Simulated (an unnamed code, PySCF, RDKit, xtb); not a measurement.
# Isomers of CdHSF, a sample narrowed down

Which of a sample of isomers of CdHSF is the most stable in the gas at 298.15 K, and what are its properties? The sample is small against all isomers, and the most stable one of this formula need not be in it. One structure proposed beforehand is put among the starts (marked given), to see whether the search confirms or beats it.

Plan: many cheap relaxations first (GFN2-xTB), then density-functional screening, relaxation at PBE0-D4/def2-SVP, vibrations and a final energy. The numbers are computed, not measured.

1 further run of the same task is left out (set aside as unsound or not needed).

### 1 Candidates

Isomers were drawn by moving bonds and hydrogen atoms under normal valences; this is a sample, not all of them. O–O, O–halogen and N–halogen bonds and N–N–N chains are not drawn. That gives 1 candidate.

| label | SMILES | spin |
| --- | --- | --- |
| c725 | [F][Cd][SH] | singlet |

Candidates are built by distance geometry, with a force field where one applies, in up to four conformers (letters a to d). 6 more come from a given structure, shaken or with two atoms exchanged.

### 2 Cheap relaxation of all starts

All 9 starts are relaxed the same way. One of them, c454 (given structure with two atoms exchanged), in full:

start.xyz

```xyz
4
c454
Cd    -0.442900     0.094800     0.888300
F     -0.343800     0.207800    -1.320600
S     -0.145100     0.108700     1.634900
H      0.987300    -0.471600    -1.222900
```

Started as:

```sh
$ xtb start.xyz --gfn 2 --opt
```

Output, shortened:

```text
* xtb version 6.7.1
[...]
          :  # basis functions                  19          :
[...]
          :  # electrons                        16          :
[...]
          :  Hamiltonian                  GFN2-xTB          :
[...]
          :  net charge                          0          :
          :  unpaired electrons                  0          :
[...]
   *** convergence criteria satisfied after 17 iterations ***
[...]
   *** GEOMETRY OPTIMIZATION CONVERGED AFTER 43 ITERATIONS ***
[...]
   *** convergence criteria satisfied after 3 iterations ***
[...]
         ::                     SUMMARY                     ::
         :::::::::::::::::::::::::::::::::::::::::::::::::::::
         :: total energy              -9.113555178042 Eh    ::
         :: gradient norm              0.000354707936 Eh/a0 ::
         :: HOMO-LUMO gap              2.312065266705 eV    ::
         ::.................................................::
         :: SCC energy                -9.128115662823 Eh    ::
         :: -> isotropic ES            0.084939135837 Eh    ::
         :: -> anisotropic ES          0.001191412234 Eh    ::
         :: -> anisotropic XC          0.002103060761 Eh    ::
         :: -> dispersion             -0.001867673204 Eh    ::
         :: repulsion energy           0.014560484781 Eh    ::
         :: add. restraining           0.000000000000 Eh    ::
         :: total charge               0.000000000000 e     ::
         :::::::::::::::::::::::::::::::::::::::::::::::::::::
[...]
         8        2.0000           -0.4087796             -11.1235 (HOMO)
         9                         -0.3238127              -8.8114 (LUMO)
[...]
     #   Z          covCN         q      C6AA      α(0)
     1  48 Cd       1.521     0.427   191.467    26.560
     2   9 F        0.671    -0.416    13.751     4.377
     3  16 S        1.770    -0.230   150.861    20.674
     4   1 H        0.926     0.220     1.005     1.567
[...]
     #   Z sym  total        # sym  WBO       # sym  WBO       # sym  WBO
 ---------------------------------------------------------------------------
     1  48 Cd   1.848 --     3 S    1.063     2 F    0.754
     2   9 F    1.003 --     1 Cd   0.754     3 S    0.248
     3  16 S    2.231 --     1 Cd   1.063     4 H    0.920     2 F    0.248
     4   1 H    0.952 --     3 S    0.920
 ---------------------------------------------------------------------------
[...]
molecular dipole:
                 x           y           z       tot (Debye)
 q only:       -0.158       0.077       0.990
   full:       -1.011       0.212       1.003       3.660
molecular quadrupole (traceless):
[...]
          | TOTAL ENERGY               -9.113555178042 Eh   |
          | GRADIENT NORM               0.000354707936 Eh/α |
          | HOMO-LUMO GAP               2.312065266705 eV   |
           -------------------------------------------------
[...]
```

### 3 What the search left

8 of the 9 relaxations converged; 4 ended on a minimum already found. 4 distinct structures remain:

```csv
label,start,SMILES after,spin,energy (kcal/mol),note
c725a,given,[F][Cd][SH],singlet,0.0,
c811,altered,[F][Cd][SH],singlet,1.8,
c725c,drawn,[F][Cd][SH],singlet,2.2,
c168,altered,[F][Cd].[SH] ‡,triplet,50.0,loosely bound
```

‡ marks the bonded skeleton alone, with all bonds drawn single: no Lewis structure was assigned that passes a check against the bond lengths.

GFN2-xTB has no spin polarisation, so it can't rank spin states and is rough for open shells.

### 4 Screening with a density functional

A choice of the minima (the low ones first, few conformers of a pattern, up to a cap) and the lowest that fell apart get a single point at r2SCAN-D4/def2-SVP on the tight-binding geometry, and one at HF/STO-3G for comparison. The lowest singlets are also tried as triplets at the same geometry (label ending in t). Within 30 kcal/mol but not screened, among others: c725c. The first, c725a:

input.yaml

```yaml
crystal:
  periodic: [false, false, false]
  atoms:
    - {symbol: Cd, position_ang: [-1.113081, 0.281554, 0.662533]}
    - {symbol: F, position_ang: [0.542247, -0.073084, 1.707343]}
    - {symbol: S, position_ang: [-0.262987, -0.008255, -1.503855]}
    - {symbol: H, position_ang: [0.889321, -0.260515, -0.886321]}
basis:
  gaussian:
    orbitals: def2-SVP
hamiltonian:
  xc: r2scan
  dispersion: d4
scf:
  lower_state_search: "off"
output: {orbitals: {seedname: orbitals}}
```

Started as:

```sh
$ dft run input.yaml --threads 2 --pin off --max-ram 5220MiB --events-out events.jsonl --progress --plain --runs-dir runs
```

Output, shortened:

```text
Warning: RAYON_NUM_THREADS=2 ignored (pool sized by the plan → 2); use --threads N
Functional definition: r2SCAN
  name "r2SCAN"
[...]
719 factors; their error is unknown
[...]
mean field -18126.73285353 eV, -666.1451456266 hartree, gradient 4.9e-6 eV, S^2 0.000000; 0 other end points of the search recorded, 0 dependent functions left out
reference -18126.73286515 eV, -666.1451460534 hartree; 23, 23 occupied and 45, 45 virtual orbitals, 719 factors
Total energy: -18126.74938592 eV, -666.1457531807 hartree
Checks for a lower state left out: stability, starts, cluster_reference, orbital_swaps, neighbouring_geometries, increment
```

Run time: 0.56 s. Hardware: 2 threads of Intel Xeon 6975P-C (Granite Rapids), shared host.

Relative energies in kcal/mol, each column from its lowest structure that stays in one piece:

```csv
label,SMILES,spin,GFN2-xTB,HF/STO-3G,r2SCAN-D4/def2-SVP
c811,[F][Cd][SH],singlet,1.8,0.0,0.0
c725a,[F][Cd][SH],singlet,0.0,13.4,7.0
c168,[F][Cd].[SH] ‡,triplet,50.0,75.0,46.1
c811t,[F][Cd][SH],triplet,–,–,58.2
```

‡ marks the bonded skeleton alone, with all bonds drawn single: no Lewis structure was assigned that passes a check against the bond lengths.

### 5 Third filter: density-functional geometries

3 candidates are relaxed at PBE0-D4/def2-SVP (chosen among the lowest in one piece, with other spins of them). The first, c725a:

Changes to input.yaml since step 4:

```diff
@@ -10,4 +10,7 @@
     orbitals: def2-SVP
+magnetization:
+  spin_polarized: false
+  initial_magnetization: 0
 hamiltonian:
-  xc: r2scan
+  xc: pbe0
   dispersion: d4
@@ -15,2 +18,3 @@
   lower_state_search: "off"
-output: {orbitals: {seedname: orbitals}}
+relax:
+  f_tol: 0.003
```

Started as:

```sh
$ dft run input.yaml --threads 2 --pin off --max-ram 5220MiB --events-out events.jsonl --progress --plain --runs-dir runs
```

Output, shortened:

```text
Warning: RAYON_NUM_THREADS=2 ignored (pool sized by the plan → 2); use --threads N
[...]
Functional definition: PBE0
  name "PBE0"
[...]
710 factors; integrals over basis functions are off by at most 2.7e-4 eV
[...]
mean field -18120.39560577 eV, -665.9122560667 hartree, gradient 5.3e-6 eV, S^2 0.000000; 0 other end points of the search recorded, 0 dependent functions left out
[...]
reference -18120.39563320 eV, -665.9122570747 hartree; 23, 23 occupied and 45, 45 virtual orbitals, 710 factors
relax step   1: F+E_penalty+E_count = -18120.46220738 eV  Δ(F+E_penalty+E_count) = +0.000e0 eV  max|allowed force component| = 1.229e0 eV/Å  Δτ_max = 0.0000 Å  (16 SCF iters, accepted)
[...]
relax step   4: F+E_penalty+E_count = -18121.18806486 eV  Δ(F+E_penalty+E_count) = -2.713e-1 eV  max|allowed force component| = 9.005e-1 eV/Å  Δτ_max = 0.2000 Å  (20 SCF iters, accepted)
[...]
relax step  11: F+E_penalty+E_count = -18121.69531949 eV  Δ(F+E_penalty+E_count) = -4.381e-6 eV  max|allowed force component| = 6.311e-3 eV/Å  Δτ_max = 0.0012 Å  (14 SCF iters, accepted)
[...]
relax step  12: F+E_penalty+E_count = -18121.69532012 eV  Δ(F+E_penalty+E_count) = -6.372e-7 eV  max|allowed force component| = 4.989e-4 eV/Å  Δτ_max = 0.0001 Å  (12 SCF iters, accepted)
Total energy: -18121.69534952 eV, -665.9600207686 hartree
Atom 0 at    -0.239128     0.074654     0.720514 Å, force    -0.000060    -0.000005    -0.000454 eV/Å
Atom 1 at    -0.071524     0.111377     2.644513 Å, force     0.000073     0.000003     0.000499 eV/Å
Atom 2 at    -0.466290     0.036665    -1.592339 Å, force     0.000057    -0.000017    -0.000109 eV/Å
Atom 3 at     0.832442    -0.282997    -1.792987 Å, force    -0.000070     0.000019     0.000064 eV/Å
Dipole moment:     0.154927    -0.048796    -0.290623 e Å
Checks for a lower state left out: stability, starts, cluster_reference, orbital_swaps, neighbouring_geometries, increment
```

Run time: 7.8 s. Hardware: 2 threads of Intel Xeon 6975P-C (Granite Rapids), shared host.

Energy change by step (eV): 0.0000, -0.2541, -0.4545, -0.7259, -0.9606, -1.1367, -1.2243, -1.2320, -1.2330, -1.2331, -1.2331, -1.2331.

After the run. Bond lengths: Cd1–F2 1.932 Å, Cd1–S3 2.324 Å, S3–H4 1.352 Å. Angles: F2–Cd1–S3 179.4°, Cd1–S3–H4 93.3°.

### 6 After refinement

| label | spin | r2SCAN-D4/def2-SVP (kcal/mol) | PBE0-D4/def2-SVP, relaxed (kcal/mol) | time | note |
| --- | --- | --- | --- | --- | --- |
| c725a | singlet | 7.0 | 0.0 | 7.8 s |  |
| c811 | singlet | 0.0 | 0.0 | 6.9 s | same minimum as c725a |
| c168 | triplet | 46.1 | 45.5 | 26 s | fell apart ([FH].[S][Cd] ‡) |

‡ marks the bonded skeleton alone, with all bonds drawn single: no Lewis structure was assigned that passes a check against the bond lengths.

c725a: Bond lengths: Cd1–F2 1.932 Å, Cd1–S3 2.324 Å, S3–H4 1.352 Å. Angles: F2–Cd1–S3 179.4°, Cd1–S3–H4 93.3°.

c811: Bond lengths: Cd1–F2 1.932 Å, Cd1–S3 2.324 Å, S3–H4 1.352 Å. Angles: F2–Cd1–S3 179.3°, Cd1–S3–H4 93.3°.

c168: Bond lengths: Cd1–S3 2.540 Å, F2–H4 0.952 Å.

### 7 Vibrations and thermal terms

The lowest few in one piece go on as finalists (c168 drops out). Harmonic vibrations at PBE0-D4/def2-SVP test each finalist and give the zero-point energy and the thermal terms. The first, c725a:

input.yaml

```yaml
crystal:
  periodic: [false, false, false]
  atoms:
    - {symbol: Cd, position_ang: [-0.239128, 0.074654, 0.720514]}
    - {symbol: F, position_ang: [-0.071524, 0.111377, 2.644513]}
    - {symbol: S, position_ang: [-0.466290, 0.036665, -1.592339]}
    - {symbol: H, position_ang: [0.832442, -0.282997, -1.792987]}
basis:
  gaussian:
    orbitals: def2-SVP
hamiltonian:
  xc: {name: PBE0}
  dispersion: d4
scf:
  lower_state_search: "off"
phonons: {}
```

Started as:

```sh
$ dft run input.yaml --threads 2 --pin off --max-ram 5220MiB --events-out events.jsonl --progress --plain --runs-dir runs
```

Output, shortened:

```text
Warning: RAYON_NUM_THREADS=2 ignored (pool sized by the plan → 2); use --threads N
Functional definition: PBE0
  name "PBE0"
[...]
709 factors; integrals over basis functions are off by at most 3.0e-4 eV
[...]
mean field -18121.63540671 eV, -665.9578179110 hartree, gradient 2.9e-6 eV, S^2 0.000000; 0 other end points of the search recorded, 0 dependent functions left out
[...]
reference -18121.63543604 eV, -665.9578189888 hartree; 23, 23 occupied and 45, 45 virtual orbitals, 709 factors
[...]
709 factors; integrals over basis functions are off by at most 3.0e-4 eV
mean field -18121.63539618 eV, -665.9578175241 hartree, gradient 3.0e-6 eV, S^2 0.000000; 0 other end points of the search recorded, 0 dependent functions left out
[...]
reference -18121.63542551 eV, -665.9578186019 hartree; 23, 23 occupied and 45, 45 virtual orbitals, 709 factors
[...]
709 factors; integrals over basis functions are off by at most 3.0e-4 eV
[...]
709 factors; integrals over basis functions are off by at most 3.0e-4 eV
mean field -18121.63540633 eV, -665.9578178968 hartree, gradient 2.4e-6 eV, S^2 0.000000; 0 other end points of the search recorded, 0 dependent functions left out
[...]
reference -18121.63543565 eV, -665.9578189746 hartree; 23, 23 occupied and 45, 45 virtual orbitals, 709 factors
Total energy: -18121.69535432 eV, -665.9600209448 hartree
Atom 0 at    -0.239128     0.074654     0.720514 Å, force    -0.000029    -0.000009    -0.000401 eV/Å
Atom 1 at    -0.071524     0.111377     2.644513 Å, force     0.000052     0.000006     0.000454 eV/Å
Atom 2 at    -0.466290     0.036665    -1.592339 Å, force     0.000059    -0.000019    -0.000115 eV/Å
Atom 3 at     0.832442    -0.282997    -1.792987 Å, force    -0.000082     0.000022     0.000062 eV/Å
Dipole moment:     0.154927    -0.048798    -0.290623 e Å
Vibrations: 110.47 113.64 355.37 623.67 666.15 2707.94 cm⁻¹, zero-point energy 0.283753 eV
Checks for a lower state left out: stability, starts, cluster_reference, orbital_swaps, neighbouring_geometries, increment
```

Run time: 8.7 s. Hardware: 2 threads of Intel Xeon 6975P-C (Granite Rapids), shared host.

### 8 Zero-point energy and free-energy terms

At 298.15 K and 1 atm, ideal gas, rigid rotor and harmonic oscillator:

| label | SMILES | spin | point group | lowest mode (cm⁻¹) | zero-point (kcal/mol) | G − E (kcal/mol) |
| --- | --- | --- | --- | --- | --- | --- |
| c725a | [F][Cd][SH] | singlet | Cs | 110 | 6.5 | -11.5 |

### 9 Last filter: a higher level

Each finalist gets a single point at CCSD(T)/def2-TZVP.

c725a, CCSD(T)/def2-TZVP:

Changes to input.yaml since step 7:

```diff
@@ -9,8 +9,5 @@
   gaussian:
-    orbitals: def2-SVP
-hamiltonian:
-  xc: {name: PBE0}
-  dispersion: d4
-scf:
-  lower_state_search: "off"
-phonons: {}
+    orbitals: def2-TZVP
+correlation:
+  method: ccsd_t
+  frozen_orbitals: {S: 5, H: 0, Cd: 0, F: 1}
```

Started as:

```sh
$ dft run input.yaml --threads 2 --pin off --max-ram 5220MiB --events-out events.jsonl --progress --plain --runs-dir runs
```

Output, shortened:

```text
Warning: RAYON_NUM_THREADS=2 ignored (pool sized by the plan → 2); use --threads N
Functional definition: HF
  name "HF"
[...]
848 factors; integrals over basis functions are off by at most 1.1e-3 eV
[...]
mean field -18082.50412962 eV, -664.5197700018 hartree, gradient 1.3e-6 eV, S^2 0.000000; 0 other end points of the search recorded, 0 dependent functions left out
6 core orbitals not correlated: weight in the atoms' cores, before any rotation towards them, 1.000 or more for the frozen orbitals, at most 0.000 for the correlated occupied ones
reference -18082.50412962 eV, -664.5197700018 hartree; 17, 17 occupied and 91, 91 virtual orbitals, 848 factors
second order -25.33437170 eV of doubles, -0.00000000 eV of singles
cycle   1  -24.46849872 eV  change    8.7e-1 eV  update   1.2e-1
[...]
cycle  12  -25.09515671 eV  change    4.9e-6 eV  update   3.0e-6
perturbative correction -0.69267009 eV, -0.0254551562 hartree
Total energy: -18108.29195642 eV, -665.4674551572 hartree
```

It took 6 s on 2 threads of Intel Xeon 6975P-C (Granite Rapids), shared host; peak memory 0.51 GiB.

### 10 Free energies and the winner

Energies in kcal/mol from c725a; G adds the thermal terms to the CCSD(T)/def2-TZVP energy. The columns left of the relaxed level are at the tight-binding geometries.

```csv
label,SMILES,spin,GFN2-xTB,HF/STO-3G,r2SCAN-D4/def2-SVP,PBE0-D4/def2-SVP,HF/def2-TZVP,MP2/def2-TZVP,CCSD(T)/def2-TZVP,G,share at equilibrium,T1
c725a,[F][Cd][SH],singlet,0.0,0.0,0.0,0.0,0.0,0.0,0.0,0.0,100.0 %,0.015
```

Lowest found: c725a, `[F][Cd][SH]`, a singlet of point group Cs. Bond lengths: Cd1–F2 1.932 Å, Cd1–S3 2.324 Å, S3–H4 1.352 Å. Angles: F2–Cd1–S3 179.4°, Cd1–S3–H4 93.3°.

```xyz
4

Cd   -0.2391    0.0747    0.7205
F    -0.0715    0.1114    2.6445
S    -0.4663    0.0367   -1.5923
H     0.8324   -0.2830   -1.7930
```

### 11 Density, orbitals and dipole (PBE0/def2-TZVPD)

Changes to input.yaml since step 9:

```diff
@@ -9,5 +9,7 @@
   gaussian:
-    orbitals: def2-TZVP
-correlation:
-  method: ccsd_t
-  frozen_orbitals: {S: 5, H: 0, Cd: 0, F: 1}
+    orbitals: def2-TZVPD
+hamiltonian:
+  xc: pbe0
+output:
+  forces: true
+  orbitals: {seedname: orbitals}
```

Started as:

```sh
$ dft run input.yaml --threads 2 --pin off --max-ram 5220MiB --events-out events.jsonl --progress --plain --runs-dir runs
```

Output, shortened:

```text
Warning: RAYON_NUM_THREADS=2 ignored (pool sized by the plan → 2); use --threads N
Functional definition: PBE0
  name "PBE0"
[...]
983 factors; their error is unknown
[...]
mean field -18130.08702510 eV, -666.2684091579 hartree, gradient 5.0e-5 eV, S^2 0.000000; 0 other end points of the search recorded, 0 dependent functions left out
[...]
reference -18130.08706849 eV, -666.2684107525 hartree; 23, 23 occupied and 112, 112 virtual orbitals, 983 factors
Total energy: -18130.08706849 eV, -666.2684107525 hartree
Atom 0 at    -0.239128     0.074654     0.720514 Å, force    -0.016723    -0.009739    -0.343871 eV/Å
Atom 1 at    -0.071524     0.111377     2.644513 Å, force     0.011655     0.005198     0.199900 eV/Å
Atom 2 at    -0.466290     0.036665    -1.592339 Å, force     0.196365    -0.042848     0.106791 eV/Å
Atom 3 at     0.832442    -0.282997    -1.792987 Å, force    -0.191297     0.047390     0.037180 eV/Å
Dipole moment:     0.100016    -0.037993    -0.349905 e Å
```

Run time: 2 s. Hardware: 2 threads of Intel Xeon 6975P-C (Granite Rapids), shared host.

### 12 Frequencies after a tight-binding relaxation (GFN2-xTB)

start.xyz

```xyz
4
c725a
Cd    -0.239128     0.074654     0.720514
F     -0.071524     0.111377     2.644513
S     -0.466290     0.036665    -1.592339
H      0.832442    -0.282997    -1.792987
```

Started as:

```sh
$ xtb start.xyz --gfn 2 --ohess tight
```

Output, shortened:

```text
* xtb version 6.7.1
[...]
          :  # basis functions                  19          :
[...]
          :  # electrons                        16          :
[...]
          :  Hamiltonian                  GFN2-xTB          :
[...]
          :  net charge                          0          :
          :  unpaired electrons                  0          :
[...]
   *** convergence criteria satisfied after 12 iterations ***
[...]
   *** GEOMETRY OPTIMIZATION CONVERGED AFTER 17 ITERATIONS ***
[...]
   *** convergence criteria satisfied after 3 iterations ***
[...]
         ::                     SUMMARY                     ::
         :::::::::::::::::::::::::::::::::::::::::::::::::::::
         :: total energy              -9.110667328068 Eh    ::
         :: gradient norm              0.000247688347 Eh/a0 ::
         :: HOMO-LUMO gap              2.500901753324 eV    ::
         ::.................................................::
         :: SCC energy                -9.125551666446 Eh    ::
         :: -> isotropic ES            0.086062569562 Eh    ::
         :: -> anisotropic ES          0.001313889255 Eh    ::
         :: -> anisotropic XC          0.001945851659 Eh    ::
         :: -> dispersion             -0.001788385778 Eh    ::
         :: repulsion energy           0.014884338378 Eh    ::
         :: add. restraining           0.000000000000 Eh    ::
         :: total charge              -0.000000000000 e     ::
         :::::::::::::::::::::::::::::::::::::::::::::::::::::
[...]
         8        2.0000           -0.4108341             -11.1794 (HOMO)
         9                         -0.3189277              -8.6785 (LUMO)
[...]
     #   Z          covCN         q      C6AA      α(0)
     1  48 Cd       1.520     0.438   191.146    26.538
     2   9 F        0.673    -0.392    13.438     4.327
     3  16 S        1.769    -0.242   151.403    20.711
     4   1 H        0.923     0.196     1.120     1.655
[...]
molecular dipole:
                 x           y           z       tot (Debye)
 q only:        1.409      -0.385      -1.185
   full:        2.028      -0.519      -0.822       5.715
molecular quadrupole (traceless):
[...]
          | TOTAL ENERGY               -9.110667328068 Eh   |
          | TOTAL ENTHALPY             -9.095648944979 Eh   |
          | TOTAL FREE ENERGY          -9.132040114172 Eh   |
          | GRADIENT NORM               0.000247653704 Eh/α |
[...]
```

(Part 1 of 2 ends here.)
